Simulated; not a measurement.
# Ta4N: a trial structure relaxed

The task: take a trial cell of Ta4N to zero force and stress.

Computed with an electronic-structure code (DFT PBE, scalar-relativistic, plane waves, PAW, unless a step's input says otherwise).

1 further run of the same task is left out (it didn't finish).

**1. Starting point**

It takes space group Pm-3m (No. 221, cubic). Conventional cell: a = 4.164 Å, b = 4.164 Å, c = 4.164 Å, α = 90.00°, β = 90.00°, γ = 90.00°. Around Ta (site symmetry m-3m) lie 6 Ta at 2.08 Å. Ta (site symmetry 4/mmm) has 10 Ta at 2.08 to 2.94 Å and 4 N at 2.94 Å as nearest neighbours. N (site symmetry m-3m) has 12 Ta at 2.94 Å as nearest neighbours.

As a file:

```xyz
5
Lattice="4.1636 0.0000 0.0000 0.0000 4.1636 0.0000 0.0000 0.0000 4.1636" Properties=species:S:1:pos:R:3 pbc="T T T"
Ta    2.0818    2.0818    2.0818
Ta    0.0000    2.0818    2.0818
Ta    2.0818    0.0000    2.0818
Ta    2.0818    2.0818    0.0000
N     0.0000    0.0000    0.0000
```

Recipe of the guess: species swapped into a database cell of Mn4N (Pm-3m, No. 221). Its size is a rough estimate.

**2. A first look at the guess**

input.yaml reads:

```yaml
crystal:
  lattice:
    - [4.16362695, 0.0, 0.0]
    - [0.0, 4.16362695, 0.0]
    - [0.0, 0.0, 4.16362695]
  atoms:
    - { symbol: Ta, position: [0.5, 0.5, 0.5] }
    - { symbol: Ta, position: [0.0, 0.5, 0.5] }
    - { symbol: Ta, position: [0.5, 0.0, 0.5] }
    - { symbol: Ta, position: [0.5, 0.5, 0.0] }
    - { symbol: "N", position: [0.0, 0.0, 0.0] }
basis:
  ecutwfc: 420
kpoints:
  mp_grid: { grid: [4, 4, 4] }
hamiltonian:
  xc: pbe
scf:
  occupations: { method: gaussian, width: 0.1 }
  lower_state_search: "off"
output:
  forces: true
  stress: true
  eigenvalues: true
```

Started as:

```bash
$ dft run input.yaml --threads 1 --pin off --max-ram 2560MiB --backend cpu --events-out ev --progress --plain --runs-dir out
```

The program printed, cut to the lines that bear on the results:

```text
Warning: RAYON_NUM_THREADS=1 ignored (pool sized by the plan → 1); use --threads N
[...]
Pseudopotentials: kind: paw
Pseudopotential: Ta, paw, valence charge 13, recommended cutoff 420 eV (normal), Ta.paw
Pseudopotential: N, paw, valence charge 5, recommended cutoff 420 eV (normal), N.paw
Functional definition: PBE
[...]
Crystal: 5 atoms, lattice volume = 72.180 Å³
Basis set: ecut = 420 eV, 1365 PW (Γ), exchange–correlation on 60×60×60 points (8 copies of the dense FFT grid, shifted against one another)
Bands: 35, of which v1, the nominal top of the filled ones, is band 29 counted from 1 (28 counted from 0)
Symmetry: 48 space group operations
Space group: Pm-3m (ITA 221), of the structure as read, at distance tolerance 4.2e-5 Å
[...]
SCF converged after 7 iterations
Free energy (F): -40088.177273 eV
[...]
E sigma→0 (E₀):  -40088.171540 eV
Entropy (-TS):   -0.011466 eV (-2.293 meV/atom)
Fermi energy:    19.849708 eV
[...]
--- Forces (eV/Å), atoms counted from 1 ---
  atom   1  Ta     0.00000000     0.00000000     0.00000000
  atom   2  Ta     0.00000000     0.00000000     0.00000000
  atom   3  Ta     0.00000000    -0.00000000     0.00000000
  atom   4  Ta     0.00000000    -0.00000000    -0.00000000
  atom   5  N     -0.00000000     0.00000000     0.00000000
[...]
--- Stress (GPa, compression-positive) ---
      128.369493      -0.000000       0.000000
       -0.000000     128.369493       0.000000
        0.000000       0.000000     128.369493
  P = ⅓ Tr σ = 128.3695 GPa (1283.695 kbar)
--- Band table (eV; the first three rows and the last of 10) ---
[...]
```

Wall time 1.6 s (1 thread of Intel Xeon Platinum 8259CL at 2.50GHz (Skylake/Cascade Lake), shared host); peak memory 0.37 GiB.

From the probe: pressure 128.4 GPa, largest force 0.00 eV/Å, gap on this mesh none (metal). A guess like this is first relaxed loosely on the coarse mesh.

**3. Spin check on a coarse mesh**

input.yaml reads:

```yaml
crystal:
  lattice:
    - [4.16362695, 0.0, 0.0]
    - [0.0, 4.16362695, 0.0]
    - [0.0, 0.0, 4.16362695]
  atoms:
    - { symbol: Ta, position: [0.5, 0.5, 0.5], spin: 1.0 }
    - { symbol: Ta, position: [0.0, 0.5, 0.5], spin: 1.0 }
    - { symbol: Ta, position: [0.5, 0.0, 0.5], spin: 1.0 }
    - { symbol: Ta, position: [0.5, 0.5, 0.0], spin: 1.0 }
    - { symbol: "N", position: [0.0, 0.0, 0.0] }
basis:
  ecutwfc: 420
kpoints:
  mp_grid: { grid: [4, 4, 4] }
hamiltonian:
  xc: pbe
scf:
  occupations: { method: gaussian, width: 0.1 }
  lower_state_search: "off"
output:
  forces: true
  stress: true
  eigenvalues: true
  populations: true
magnetization:
  spin_polarized: true
```

Started as:

```bash
$ dft run input.yaml --threads 1 --pin off --max-ram 2560MiB --backend cpu --events-out ev --progress --plain --runs-dir out
```

The program printed, cut to the lines that bear on the results:

```text
[...]
SCF converged after 16 iterations
Magnetization: -0.0000 μB (28.5000 up, 28.5000 down)
Absolute magnetization: 0.0000 μB (∫|ρ↑−ρ↓|, with the PAW one-centre terms)
Spin contamination: 0.0000 ħ² per cell (⟨S²⟩ above its minimum at these occupations)
[...]
       -0.000000     128.369215       0.000000
        0.000000       0.000000     128.369215
  P = ⅓ Tr σ = 128.3692 GPa (1283.692 kbar)
--- Band table (eV; the first three rows and the last of 20) ---
[...]
--- Löwdin populations: 5 sites ---
  site symbol       q [e]    m [muB]
     0     Ta     13.2357    -0.0000
     1     Ta     12.6272    -0.0000
     2     Ta     12.6272    -0.0000
     3     Ta     12.6272    -0.0000
     4      N      5.6598    -0.0000
  spilling = 0.003909 (of n_electrons = 57.000000)
```

Run time: 5.5 s. Hardware: 1 thread of Intel Xeon Platinum 8259CL at 2.50GHz (Skylake/Cascade Lake), shared host; peak memory 0.4 GiB.

By site:

| atom | Löwdin electrons |
| --- | --- |
| Ta1 | 13.24 |
| Ta2 | 12.63 |
| Ta3 | 12.63 |
| Ta4 | 12.63 |
| N5 | 5.66 |

The Löwdin counts miss 0.22 of the 57 electrons, which the atomic orbitals do not span, so they are no charges.

The same cell is solved with trial moments on Ta. The largest site moment that stays is 0.00 μB and the cell's total 0.00 μB. The workflow keeps spin only above 0.25 μB on a site, so the next run goes without spin.

(Part 1 of 3 ends here.)
